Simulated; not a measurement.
# Mg4SiS2: what a guessed cell relaxes into

Where does this trial cell of Mg4SiS2 go when cell and atoms are let free?

Computed with an electronic-structure code (DFT PBE, scalar-relativistic, plane waves, PAW, unless a step's input says otherwise).

## (1) The system as given

The structure is tetragonal, space group I4/mmm (No. 139). Conventional cell: a = 5.247 Å, b = 5.247 Å, c = 9.798 Å, α = 90.00°, β = 90.00°, γ = 90.00°. Around Mg (site symmetry mmm) lie 2 Mg at 2.45 Å and 2 Si at 2.62 Å and 4 S at 2.98 Å. Around Mg (site symmetry -4m2) lie 2 Mg at 2.45 Å and 4 S at 2.82 Å. Si (site symmetry 4/mmm) is surrounded by 4 Mg at 2.62 Å. Around S (site symmetry 4mm) lie 1 S at 2.82 Å and 8 Mg at 2.82 to 2.98 Å.

As a file:

```cif
data_structure
_symmetry_space_group_name_H-M 'I4/mmm'
_symmetry_Int_Tables_number 139
_cell_length_a 5.2470
_cell_length_b 5.2470
_cell_length_c 9.7980
_cell_angle_alpha 90.000
_cell_angle_beta 90.000
_cell_angle_gamma 90.000
_cell_volume 269.75
loop_
_atom_site_label
_atom_site_type_symbol
_atom_site_symmetry_multiplicity
_atom_site_Wyckoff_symbol
_atom_site_fract_x
_atom_site_fract_y
_atom_site_fract_z
_atom_site_occupancy
Mg1 Mg 4 c 0.50000 0.00000 0.00000 1
Mg2 Mg 4 d 0.50000 0.00000 0.25000 1
Si1 Si 2 a 0.00000 0.00000 0.00000 1
S1 S 4 e 0.50000 0.50000 0.14375 1
```

Recipe of the guess: antiperovskite family, T-prime layers (I4/mmm, No. 139). Its size is a rough estimate.

## (2) Probe: one point on a coarse mesh

input.yaml

```yaml
crystal:
  lattice:
    - [-2.6235, 2.6235, 4.89897949]
    - [2.6235, -2.6235, 4.89897949]
    - [2.6235, 2.6235, -4.89897949]
  atoms:
    - { symbol: Mg, position: [0.0, 0.5, 0.5] }
    - { symbol: Mg, position: [0.5, 0.0, 0.5] }
    - { symbol: Mg, position: [0.25, 0.75, 0.5] }
    - { symbol: Mg, position: [0.75, 0.25, 0.5] }
    - { symbol: Si, position: [0.0, 0.0, 0.0] }
    - { symbol: S, position: [0.64375, 0.64375, 0.0] }
    - { symbol: S, position: [0.35625, 0.35625, 0.0] }
basis:
  ecutwfc: 420
kpoints:
  mp_grid: { grid: [6, 6, 6] }
hamiltonian:
  xc: pbe
scf:
  occupations: { method: gaussian, width: 0.1 }
  lower_state_search: "off"
output:
  forces: true
  stress: true
  eigenvalues: true
```

On the command line:

```sh
$ dft run input.yaml --threads 1 --pin off --max-ram 2560MiB --backend cpu --events-out ev --progress --plain --runs-dir out
```

The program printed, cut to the lines that bear on the results:

```text
[...]
SCF converged after 7 iterations
Free energy (F): -10134.495002 eV
[...]
E sigma→0 (E₀):  -10134.487203 eV
Entropy (-TS):   -0.015597 eV (-2.228 meV/atom)
Fermi energy:    7.218830 eV
[...]
--- Forces (eV/Å), atoms counted from 1 ---
  atom   1  Mg     0.00000000     0.00000000    -0.00000000
  atom   2  Mg     0.00000000     0.00000000     0.00000000
  atom   3  Mg     0.00000000     0.00000000     0.00000000
  atom   4  Mg     0.00000000     0.00000000     0.00000000
  atom   5  Si    -0.00000000     0.00000000    -0.00000000
  atom   6  S      0.00000000     0.00000000     1.50226061
  atom   7  S      0.00000000     0.00000000    -1.50226061
[...]
--- Stress (GPa, compression-positive) ---
       -6.527239       0.000000       0.000000
        0.000000      -6.527239      -0.000000
        0.000000      -0.000000      26.246047
  P = ⅓ Tr σ = 4.3972 GPa (43.972 kbar)
--- Band table (eV; the first three rows and the last of 30) ---
[...]
```

Run time: 5.5 s. Hardware: 1 thread of Arm Neoverse V2, shared host; peak memory 0.43 GiB.

The probe gives pressure 4.4 GPa, largest force 1.50 eV/Å, gap on this mesh none (metal). A cheap, loose relaxation comes first.

## (3) Coarse relaxation

input.yaml: that of step 2 with these lines changed.

```diff
@@ -26 +26,6 @@
   eigenvalues: true
+relax:
+  adjacent_minimum: "off"
+  f_tol: 0.04
+  max_steps: 70
+  cell: { stress_tol: 0.4 }
```

On the command line:

```sh
$ dft run input.yaml --threads 1 --pin off --max-ram 2560MiB --backend cpu --events-out ev --progress --plain --runs-dir out
```

The program printed:

```text
Warning: RAYON_NUM_THREADS=1 ignored (pool sized by the plan → 1); use --threads N
Engine: dft, aarch64-unknown-linux-gnu
Pseudopotentials: kind: paw
Pseudopotential: Mg, paw, valence charge 10, recommended cutoff 420 eV (normal), Mg.paw
Pseudopotential: Si, paw, valence charge 4, recommended cutoff 420 eV (normal), Si.paw
Pseudopotential: S, paw, valence charge 6, recommended cutoff 420 eV (normal), S.paw
Functional definition: PBE
  parameter kappa = 0.804
  parameter beta = 0.06672455060314922
  exchange = pbe_x(kappa = kappa, mu = beta*pi^2/3)
  correlation = pbe_c(beta = beta)
Crystal: 7 atoms, lattice volume = 134.874 Å³
Basis set: ecut = 420 eV, 2649 PW (Γ), exchange–correlation on 90×90×90 points (8 copies of the dense FFT grid, shifted against one another)
Bands: 35, of which v1, the nominal top of the filled ones, is band 28 counted from 1 (27 counted from 0)
Symmetry: 16 space group operations
Space group: I4/mmm (ITA 139), of the structure as read, at distance tolerance 5.1e-5 Å
k-points: 30 of 216
Non-local potential: Mg, projectors of the file, l = 0: 3, l = 1: 2, l = 2: 1
Non-local potential: Si, projectors of the file, l = 0: 2, l = 1: 2, l = 2: 2
Non-local potential: S, projectors of the file, l = 0: 2, l = 1: 2, l = 2: 2
PAW form: soft (Blöchl's): semilocal exchange-correlation on the pseudo side does not see the compensation charge
PAW one-centre angular grid: Mg, 110 points (default); XC on 64 Gauss nodes
PAW one-centre angular grid: Si, 110 points (default); XC on 64 Gauss nodes
PAW one-centre angular grid: S, 110 points (default); XC on 64 Gauss nodes
Initial density: superposition of atomic densities (neutral atoms: chi_scale 0, normalization atom), corrected by the library's trained network
Initial wavefunctions: pseudopotential atomic-orbital guess
Functional: x = pbe(κ = 0.804, μ = 0.2195149727645171), c = pbe(β = 0.06672455060314922)
SCF iter   1: F=—  HF=-10134.504376 eV  |F-HF|=—  |Δ(HF+E_count)|=         —  Δρ=3.60e-3  dr2=3.24e-2  ethr=1.77e-3  ⟨swp⟩=7.9  Hψ=4922  notcnv=0
preconditioner: auto → Kerker (q_TF=auto, 2.357 Å⁻¹)  [metal: Δε(μ)=0.057 eV  Ē_g=7.692 eV  σ=0.100 eV  W_gap=0.30  n_scr=30 (ndim 8)  ℏωp=15.7 eV  f_vac=0.000  D(μ)=3.26/eV (n_scr^D=14)]
SCF iter   2: F=—  HF=-10134.497328 eV  |F-HF|=—  |Δ(HF+E_count)|=   7.05e-3  Δρ=2.04e-3  dr2=1.02e-2  ethr=5.79e-5  ⟨swp⟩=1.1  Hψ=1294  notcnv=0
SCF iter   3: F=—  HF=-10134.495036 eV  |F-HF|=—  |Δ(HF+E_count)|=   2.29e-3  Δρ=4.01e-4  dr2=2.81e-4  ethr=1.82e-5  ⟨swp⟩=2.0  Hψ=1305  notcnv=0
SCF iter   4: F=—  HF=-10134.494960 eV  |F-HF|=—  |Δ(HF+E_count)|=   7.57e-5  Δρ=1.35e-4  dr2=3.69e-5  ethr=5.02e-7  ⟨swp⟩=2.1  Hψ=1735  notcnv=0
SCF iter   5: F=—  HF=-10134.495003 eV  |F-HF|=—  |Δ(HF+E_count)|=   4.23e-5  Δρ=3.16e-5  dr2=2.65e-6  ethr=6.58e-8  ⟨swp⟩=2.0  Hψ=1306  notcnv=0
SCF iter   6: F=—  HF=-10134.495002 eV  |F-HF|=—  |Δ(HF+E_count)|=   7.87e-7  Δρ=9.97e-6  dr2=2.10e-7  ethr=4.73e-9  ⟨swp⟩=2.0  Hψ=1308  notcnv=0
SCF iter   7: F=-10134.495002 eV  HF=-10134.495002 eV  |F-HF|=8.25e-9  |Δ(HF+E_count)|=   4.50e-8  Δρ=2.50e-6  dr2=1.55e-8  ethr=1.79e-10  ⟨swp⟩=8.7  Hψ=4498  notcnv=0
SCF 1 converged in 7 iterations: F = -10134.495002 eV  dr2 = 1.55e-8
relax step   1: F+E_penalty+E_count = -10134.49500169 eV  Δ(F+E_penalty+E_count) = +0.000e0 eV  max|allowed force component| = 1.502e0 eV/Å  Δτ_max = 0.0000 Å  P = +4.397 GPa  Ω = 134.874 Å³  (7 SCF iters, dr2 threshold 1.00e-7 eV, accepted)
Crystal: 7 atoms, lattice volume = 136.764 Å³
Basis set: ecut = 420 eV, 2689 PW (Γ), exchange–correlation on 90×90×90 points (8 copies of the dense FFT grid, shifted against one another)
Initial density: handed on by an earlier stage of this run
Initial wavefunctions: those handed on with the density
iter 1 solved again at ethr=2.33e-4 eV; its pass at ethr=3.10e-3 eV (dr2=1.31e-1 eV) is discarded
SCF iter   1: F=—  HF=-10135.871447 eV  |F-HF|=—  |Δ(HF+E_count)|=         —  Δρ=6.70e-3  dr2=1.31e-1  ethr=2.33e-4  ⟨swp⟩=1.0  Hψ=5174  notcnv=0
preconditioner: auto → Kerker (q_TF=auto, 2.351 Å⁻¹)  [metal: Δε(μ)=0.039 eV  Ē_g=7.834 eV  σ=0.100 eV  W_gap=0.21  n_scr=30 (ndim 8)  ℏωp=15.6 eV  f_vac=0.000  D(μ)=2.94/eV (n_scr^D=14)]
SCF iter   2: F=—  HF=-10135.846480 eV  |F-HF|=—  |Δ(HF+E_count)|=   2.50e-2  Δρ=3.45e-3  dr2=3.52e-2  ethr=2.33e-4  ⟨swp⟩=1.1  Hψ=1052  notcnv=0
SCF iter   3: F=—  HF=-10135.838621 eV  |F-HF|=—  |Δ(HF+E_count)|=   7.86e-3  Δρ=7.41e-4  dr2=1.32e-3  ethr=6.29e-5  ⟨swp⟩=2.0  Hψ=1292  notcnv=0
SCF iter   4: F=—  HF=-10135.838374 eV  |F-HF|=—  |Δ(HF+E_count)|=   2.47e-4  Δρ=2.07e-4  dr2=9.43e-5  ethr=2.36e-6  ⟨swp⟩=2.0  Hψ=1303  notcnv=0
SCF iter   5: F=—  HF=-10135.838417 eV  |F-HF|=—  |Δ(HF+E_count)|=   4.24e-5  Δρ=5.57e-5  dr2=6.72e-6  ethr=1.68e-7  ⟨swp⟩=2.2  Hψ=1492  notcnv=0
SCF iter   6: F=-10135.838418 eV  HF=-10135.838418 eV  |F-HF|=3.74e-8  |Δ(HF+E_count)|=   9.39e-7  Δρ=1.68e-5  dr2=4.89e-7  ethr=1.25e-9  ⟨swp⟩=7.4  Hψ=4514  notcnv=0
SCF 2 converged in 6 iterations: F = -10135.838418 eV  dr2 = 4.89e-7
relax step   2: F+E_penalty+E_count = -10135.83841770 eV  Δ(F+E_penalty+E_count) = -1.343e0 eV  max|allowed force component| = 7.656e-1 eV/Å  Δτ_max = 0.1050 Å  P = +2.604 GPa  Ω = 136.764 Å³  energy of the carried Pulay correction = -7.831e-5 eV  (6 SCF iters, dr2 threshold 7.00e-7 eV, accepted)
Crystal: 7 atoms, lattice volume = 136.909 Å³
Basis set: ecut = 420 eV, 2645 PW (Γ), exchange–correlation on 90×90×90 points (8 copies of the dense FFT grid, shifted against one another)
iter 1 solved again at ethr=2.43e-4 eV; its pass at ethr=3.10e-3 eV (dr2=1.36e-1 eV) is discarded
SCF iter   1: F=—  HF=-10136.803242 eV  |F-HF|=—  |Δ(HF+E_count)|=         —  Δρ=6.19e-3  dr2=1.36e-1  ethr=2.43e-4  ⟨swp⟩=1.0  Hψ=5152  notcnv=0
preconditioner: auto → Kerker (q_TF=auto, 2.351 Å⁻¹)  [metal: Δε(μ)=0.017 eV  Ē_g=7.944 eV  σ=0.100 eV  W_gap=0.10  n_scr=32 (ndim 8)  ℏωp=15.5 eV  f_vac=0.000  D(μ)=4.12/eV (n_scr^D=30)]
SCF iter   2: F=—  HF=-10136.780291 eV  |F-HF|=—  |Δ(HF+E_count)|=   2.30e-2  Δρ=3.23e-3  dr2=3.62e-2  ethr=2.43e-4  ⟨swp⟩=1.5  Hψ=1074  notcnv=0
SCF iter   3: F=—  HF=-10136.773248 eV  |F-HF|=—  |Δ(HF+E_count)|=   7.04e-3  Δρ=5.99e-4  dr2=8.01e-4  ethr=6.46e-5  ⟨swp⟩=2.0  Hψ=1247  notcnv=0
SCF iter   4: F=—  HF=-10136.773166 eV  |F-HF|=—  |Δ(HF+E_count)|=   8.16e-5  Δρ=1.48e-4  dr2=5.15e-5  ethr=1.43e-6  ⟨swp⟩=2.1  Hψ=1329  notcnv=0
SCF iter   5: F=—  HF=-10136.773208 eV  |F-HF|=—  |Δ(HF+E_count)|=   4.20e-5  Δρ=4.29e-5  dr2=6.38e-6  ethr=9.19e-8  ⟨swp⟩=3.0  Hψ=2038  notcnv=0
SCF iter   6: F=-10136.773206 eV  HF=-10136.773206 eV  |F-HF|=2.60e-7  |Δ(HF+E_count)|=   1.52e-6  Δρ=1.33e-5  dr2=5.73e-7  ethr=1.25e-9  ⟨swp⟩=4.8  Hψ=5027  notcnv=0
SCF 3 converged in 6 iterations: F = -10136.773206 eV  dr2 = 5.73e-7
relax step   3: F+E_penalty+E_count = -10136.77320620 eV  Δ(F+E_penalty+E_count) = -9.348e-1 eV  max|allowed force component| = 4.030e-1 eV/Å  Δτ_max = 0.0478 Å  P = +2.360 GPa  Ω = 136.909 Å³  energy of the carried Pulay correction = -8.428e-5 eV  (6 SCF iters, dr2 threshold 7.00e-7 eV, accepted)
[... from here on, the SCF cycles and remarks between the steps are left out ...]
relax step   4: F+E_penalty+E_count = -10137.36472231 eV  Δ(F+E_penalty+E_count) = -5.915e-1 eV  max|allowed force component| = 1.548e-1 eV/Å  Δτ_max = 0.0351 Å  P = +2.228 GPa  Ω = 138.004 Å³  energy of the carried Pulay correction = -1.291e-4 eV  (6 SCF iters, dr2 threshold 7.00e-7 eV, accepted)
relax step   5: F+E_penalty+E_count = -10137.73430540 eV  Δ(F+E_penalty+E_count) = -3.696e-1 eV  max|allowed force component| = 9.660e-2 eV/Å  Δτ_max = 0.0149 Å  P = +2.026 GPa  Ω = 140.101 Å³  energy of the carried Pulay correction = -2.139e-4 eV  (6 SCF iters, dr2 threshold 7.00e-7 eV, accepted)
relax step   6: F+E_penalty+E_count = -10137.94122279 eV  Δ(F+E_penalty+E_count) = -2.069e-1 eV  max|allowed force component| = 7.400e-2 eV/Å  Δτ_max = 0.0254 Å  P = +0.953 GPa  Ω = 144.548 Å³  energy of the carried Pulay correction = -3.896e-4 eV  (6 SCF iters, dr2 threshold 7.00e-7 eV, accepted)
relax step   7: F+E_penalty+E_count = -10138.04005245 eV  Δ(F+E_penalty+E_count) = -9.883e-2 eV  max|allowed force component| = 3.240e-2 eV/Å  Δτ_max = 0.0524 Å  P = +0.348 GPa  Ω = 148.841 Å³  energy of the carried Pulay correction = -5.540e-4 eV  (7 SCF iters, dr2 threshold 7.00e-7 eV, accepted)
relax step   8: F+E_penalty+E_count = -10138.04425494 eV  Δ(F+E_penalty+E_count) = -4.202e-3 eV  max|allowed force component| = 1.184e-1 eV/Å  Δτ_max = 0.0153 Å  P = -0.296 GPa  Ω = 151.281 Å³  energy of the carried Pulay correction = -6.453e-4 eV  (5 SCF iters, dr2 threshold 7.00e-7 eV, accepted)
relax step   9: F+E_penalty+E_count = -10138.04938542 eV  Δ(F+E_penalty+E_count) = -5.130e-3 eV  max|allowed force component| = 1.136e-3 eV/Å  Δτ_max = 0.0214 Å  P = -0.001 GPa  Ω = 150.683 Å³  energy of the carried Pulay correction = -6.230e-4 eV  (5 SCF iters, dr2 threshold 7.00e-7 eV, accepted)
relax step  10: F+E_penalty+E_count = -10138.15090738 eV  Δ(F+E_penalty+E_count) = -1.015e-1 eV  max|allowed force component| = 5.129e-4 eV/Å  Δτ_max = 0.0000 Å  P = +0.768 GPa  Ω = 150.683 Å³  stress off target by 2.09e0 GPa  SCF on the basis re-selected at this cell (its energy is not comparable with the rows above)  (6 SCF iters)
relax step  11: F+E_penalty+E_count = -10138.18977198 eV  Δ(F+E_penalty+E_count) = -3.886e-2 eV  max|allowed force component| = 1.395e-2 eV/Å  Δτ_max = 0.0244 Å  P = +0.156 GPa  Ω = 154.947 Å³  energy of the carried Pulay correction = -1.921e-4 eV  (6 SCF iters, dr2 threshold 7.00e-7 eV, accepted)
relax step  12: F+E_penalty+E_count = -10138.21120745 eV  Δ(F+E_penalty+E_count) = -2.144e-2 eV  max|allowed force component| = 2.350e-3 eV/Å  Δτ_max = 0.0319 Å  P = +0.262 GPa  Ω = 158.520 Å³  energy of the carried Pulay correction = -4.113e-4 eV  (5 SCF iters, dr2 threshold 7.00e-7 eV, accepted)
relax step  13: F+E_penalty+E_count = -10138.21338074 eV  Δ(F+E_penalty+E_count) = -2.173e-3 eV  max|allowed force component| = 1.501e-3 eV/Å  Δτ_max = 0.0117 Å  P = +0.012 GPa  Ω = 160.567 Å³  energy of the carried Pulay correction = -5.618e-4 eV  (8 SCF iters, accepted)
Basis set: ecut = 420 eV, 3107 PW (Γ), exchange–correlation on 108×108×108 points (8 copies of the dense FFT grid, shifted against one another)
iter 1 solved again at ethr=6.96e-8 eV; its pass at ethr=3.10e-3 eV (dr2=3.90e-5 eV) is discarded
SCF iter   1: F=—  HF=-10138.214211 eV  |F-HF|=—  |Δ(HF+E_count)|=         —  Δρ=6.32e-5  dr2=3.26e-7  ethr=6.96e-8  ⟨swp⟩=3.4  Hψ=7537  notcnv=0
preconditioner: auto → Kerker (q_TF=auto, 2.289 Å⁻¹)  [metal: Δε(μ)=0.044 eV  Ē_g=7.926 eV  σ=0.100 eV  W_gap=0.25  n_scr=32 (ndim 8)  ℏωp=14.4 eV  f_vac=0.000  D(μ)=0.44/eV (n_scr^D=0)]
SCF iter   2: F=—  HF=-10138.214234 eV  |F-HF|=—  |Δ(HF+E_count)|=   2.32e-5  Δρ=3.26e-5  dr2=9.08e-8  ethr=5.82e-10  ⟨swp⟩=2.0  Hψ=1527  notcnv=0
SCF iter   3: F=-10138.214251 eV  HF=-10138.214251 eV  |F-HF|=6.73e-9  |Δ(HF+E_count)|=   1.68e-5  Δρ=9.59e-7  dr2=4.46e-10  ethr=8.00e-12  ⟨swp⟩=5.6  Hψ=5195  notcnv=0
SCF 14 converged in 3 iterations: F = -10138.214251 eV  dr2 = 4.46e-10
relax step  14: F+E_penalty+E_count = -10138.21425088 eV  Δ(F+E_penalty+E_count) = -8.701e-4 eV  max|allowed force component| = 1.515e-3 eV/Å  Δτ_max = 0.0000 Å  P = +0.014 GPa  Ω = 160.567 Å³  stress off target by 8.88e-2 GPa  SCF on the basis re-selected at this cell (its energy is not comparable with the rows above)  (3 SCF iters)
basis re-selected at this cell: Δ(F+E_penalty+E_count) = -8.701e-4 eV, ΔP = +0.002 GPa vs the last step (what re-selecting the basis moved, of the pressure what is left beyond the Pulay correction that the steps carried, after the strain that the cell walked since its last selection, with what the two solves' SCF thresholds leave and, on support functions, any second-order correction that the steps lacked; it is no measure of the basis error at this ecutwfc). The dense FFT grid was sized anew with the basis: this SCF ran on 54×54×54 points, the steps before it on 50×50×50, so part of this shift can come from that change (see relax.cell in the input reference). This SCF's stress stands 8.88e-2 GPa from its target on what of the cell is left free (relax.cell.stress_tol is 4.00e-1 GPa) and its largest allowed force component is 1.51e-3 eV/Å (relax.f_tol is 4.00e-2 eV/Å): within both
SCF converged after 3 iterations
Free energy (F): -10138.214251 eV
Harris-Foulkes:  -10138.214251 eV  (|F-HF|=6.73e-9)
Internal energy: -10138.212063 eV  (E = F + TS)
E sigma→0 (E₀):  -10138.213157 eV
Entropy (-TS):   -0.002188 eV (-0.313 meV/atom)
Fermi energy:    5.394982 eV
--- Per-component energies (eV) ---
  E_band       = -1469.137814
  E_kinetic    = 553.890411
  E_local      = -7199.126752  (includes V_loc(G=0)·N_el)
  E_nonlocal   = 465.954139
  E_hartree    = 2603.254660
  E_xc         = -364.235203
  E_vxc        = -369.673568  (∫ρ·V_xc dr)
  E_paw        = -2884.109697  (= ΣΔE_a)
  E_vpaw       = -126.691422  (= ΣTr[D̂ρ^β])
  E_aug_tail   = 0.000005  (compensation charges beyond the density's cutoff)
  E_ewald      = -3313.839626
  E_smearing   = -0.002188  (= −TS)
  E_closure    = 0.000000  (closes the sum)
  Σ components = -10138.214251   (vs F -10138.214251, Δ=0.00e0)
--- Forces (eV/Å), atoms counted from 1 ---
  atom   1  Mg     0.00000000    -0.00000000    -0.00000000
  atom   2  Mg     0.00000000     0.00000000    -0.00000000
  atom   3  Mg     0.00000000    -0.00000000    -0.00000000
  atom   4  Mg    -0.00000000    -0.00000000     0.00000000
  atom   5  Si     0.00000000    -0.00000000    -0.00000000
  atom   6  S     -0.00000000     0.00000000     0.00151491
  atom   7  S      0.00000000    -0.00000000    -0.00151491
  max |Σ_I F_I| component: 6.94e-18 eV/Å
--- Stress (GPa, compression-positive) ---
       -0.023680       0.000000      -0.000000
        0.000000      -0.023680      -0.000000
       -0.000000      -0.000000       0.088818
  P = ⅓ Tr σ = 0.0138 GPa (0.138 kbar)
--- Band table (eV; the first three rows and the last of 30) ---
  k-point 0: bands = ["-71.5796", "-71.5789", "-70.5844", "-70.5836", "-38.3808", "-38.3795", "-38.3136", "-38.3136", "-38.3066", "-38.3066", "-37.3783", "-37.3783", "-37.3736", "-37.3723", "-37.2707", "-37.2707", "-7.9884", "-7.2585", "-2.2362", "1.0415", "1.0415", "1.5813", "1.7671", "2.2659", "2.2659", "4.2563", "4.2563", "5.2987", "5.7404", "5.9270", "6.2890", "8.1130", "9.5998", "9.9492", "11.0154"]
  k-point 1: bands = ["-71.5795", "-71.5790", "-70.5843", "-70.5837", "-38.3807", "-38.3796", "-38.3138", "-38.3116", "-38.3086", "-38.3064", "-37.3793", "-37.3773", "-37.3734", "-37.3725", "-37.2722", "-37.2696", "-7.8713", "-7.3107", "-2.0731", "0.6703", "0.9180", "1.0097", "1.9879", "2.1731", "2.3687", "3.7676", "3.8405", "5.2019", "6.7129", "6.9533", "7.3802", "8.3955", "8.7057", "8.8105", "9.8508"]
  k-point 2: bands = ["-71.5794", "-71.5792", "-70.5841", "-70.5839", "-38.3803", "-38.3800", "-38.3143", "-38.3126", "-38.3078", "-38.3061", "-37.3814", "-37.3752", "-37.3731", "-37.3728", "-37.2750", "-37.2673", "-7.6179", "-7.4134", "-1.7013", "0.1043", "0.3258", "1.2539", "1.4314", "1.4732", "2.7187", "3.5230", "3.5595", "5.3654", "6.7440", "7.2744", "8.0371", "8.5895", "9.0895", "9.1822", "9.6069"]
  k-point 29: bands = ["-71.5796", "-71.5789", "-70.5844", "-70.5836", "-38.3808", "-38.3795", "-38.3136", "-38.3136", "-38.3066", "-38.3066", "-37.3783", "-37.3783", "-37.3736", "-37.3723", "-37.2707", "-37.2707", "-7.9612", "-7.2912", "-2.3192", "0.9697", "0.9697", "1.8054", "2.3195", "2.4302", "2.4302", "3.8165", "4.2046", "4.2046", "5.3265", "6.7551", "7.8941", "8.0265", "8.3260", "8.7234", "9.9905"]
--- Relaxed structure (12 steps of the walk, 12 accepted, 2 SCFs on fresh bases) ---
  F+E_penalty+E_count = -10138.21425088 eV   max|allowed force component| = 1.515e-3 eV/Å   (the final SCF, on the basis selected at the relaxed cell)
  cell:  # Å, volume = 160.5671 Å³
    - [-2.4112671728118515, 2.4112671728118515, 6.904082104381122]
    - [2.4112671728118515, -2.4112671728118515, 6.904082104381122]
    - [2.4112671728118515, 2.4112671728118515, -6.904082104381122]
  atoms:
    - { symbol: Mg, position: [2.0234225510118094e-19, 0.5, 0.5] }
    - { symbol: Mg, position: [0.5, 2.0234225510118109e-19, 0.5] }
    - { symbol: Mg, position: [0.25000000000000006, 0.75, 0.5] }
    - { symbol: Mg, position: [0.75, 0.25000000000000006, 0.5] }
    - { symbol: Si, position: [2.0234225510118087e-19, 2.0234225510118094e-19, 1.7700296868642518e-34] }
    - { symbol: S, position: [0.6799539650707641, 0.6799539650707641, -1.8458735047567865e-34] }
    - { symbol: S, position: [0.3200460349292364, 0.3200460349292364, -2.1272654218569363e-34] }
```

Run time: 92 s. Hardware: 1 thread of Arm Neoverse V2, shared host; peak memory 0.52 GiB.

Step by step:

| step | energy from step 1 (eV/cell) | largest force component (eV/Å) | pressure (GPa) | volume (Å³) |
| --- | --- | --- | --- | --- |
| 1 | 0.0000 | 1.5023 | 4.40 | 134.87 |
| 2 | -1.3434 | 0.7656 | 2.60 | 136.76 |
| 3 | -2.2782 | 0.4030 | 2.36 | 136.91 |
| 4 | -2.8697 | 0.1548 | 2.23 | 138.00 |
| 5 | -3.2393 | 0.0966 | 2.03 | 140.10 |
| 6 | -3.4462 | 0.0740 | 0.95 | 144.55 |
| 7 | -3.5451 | 0.0324 | 0.35 | 148.84 |
| 8 | -3.5493 | 0.1184 | -0.30 | 151.28 |
| 9 | -3.5544 | 0.0011 | 0.00 | 150.68 |
| 10 | -3.6559 | 0.0005 | 0.77 | 150.68 |
| 11 | -3.6948 | 0.0139 | 0.16 | 154.95 |
| 12 | -3.7162 | 0.0024 | 0.26 | 158.52 |
| 13 | -3.7184 | 0.0015 | 0.01 | 160.57 |
| 14 | -3.7192 | 0.0015 | 0.01 | 160.57 |

Step 1 is the start. Steps 10, 14 each repeat the geometry before them on a plane-wave basis chosen anew, so the energy can jump there without any move.

Lengths and angles in the start's conventional setting:

|  | before | after | change |
| --- | --- | --- | --- |
| a (Å) | 5.247 | 4.823 | -8.1 % |
| b (Å) | 5.247 | 4.823 | -8.1 % |
| c (Å) | 9.798 | 13.808 | +40.9 % |
| volume (Å³/atom) | 19.27 | 22.94 | +19.0 % |
| shortest distance (Å) | 2.449 | 2.411 | -1.6 % |
| space group (0.01 Å) | I4/mmm | I4/mmm | same |

The run keeps the 16 symmetry operations of the start, so it could not have lowered the symmetry.

[end of part 1 of 2]
